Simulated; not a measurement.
Crystal: PtSe.

```
Pt Se
1.0
     0.00000    2.79841    2.79841
     2.79841    0.00000    2.79841
     2.79841    2.79841    0.00000
Pt Se
1 1
Direct
  0.50000 0.50000 0.50000
  0.00000 0.00000 0.00000
```

The cell comes from a database or a generator and needn't be the stable form of this composition.

* Program: an electronic-structure code
* Task: relaxation of cell and atoms
* Functional: HSEsol
* Potentials or basis: built-in PAW
* Cutoff: 420 eV (not typed: the program's choice for these potentials)
* k mesh: 4 × 4 × 4
* Occupations: fermi-dirac, width 0.05 eV
* Spin: no spin polarisation

At the start: volume 21.91 Å³/atom.

Question: How do energy, volume and symmetry change on relaxing?

Answer: It ends after 6 steps and the volume is 17.47 Å³/atom (-20.3 %); space group Fm-3m (No. 225, to 0.05 Å).

Step by step:
```csv
step,energy change (eV),largest force (eV/Å),volume (Å³)
1,0.0000,0.0000,43.83
2,-0.5897,0.0000,37.73
3,-0.6228,0.0000,32.97
4,-0.6838,0.0000,35.06
5,-0.6841,0.0000,34.93
6,-0.6816,0.0000,34.93
```

Final structure:
```
CELL_PARAMETERS angstrom
0.00000 2.59462 2.59462
2.59462 0.00000 2.59462
2.59462 2.59462 0.00000
ATOMIC_POSITIONS crystal
Pt 0.50000 0.50000 0.50000
Se 0.00000 0.00000 0.00000
```

Caveat: the k mesh is coarse (spacing up to 0.49 Å⁻¹), so the values aren't converged, least of all with exact exchange; the volume moved by over 15 %; the plane-wave basis is chosen anew once the cell has moved, so the energies of steps on either side of that aren't comparable; the PAW data sets come from PBE, with cores solved anew for the run's functional, which leaves a small shift of forces and pressure.

Timing: a run of the HSEsol cell relaxation behind this (2 atoms in its input) needed 50 s (wall time) on 2 threads of Intel Xeon Platinum 8223CL (Skylake/Cascade Lake), with a peak memory of 0.8 GiB. Command: `dft run input.yaml --threads 2 --pin off --max-ram 5632MiB --backend cpu --events-out ev --progress --plain --runs-dir out`. The host was shared, so the time is rough. The program was a development build.
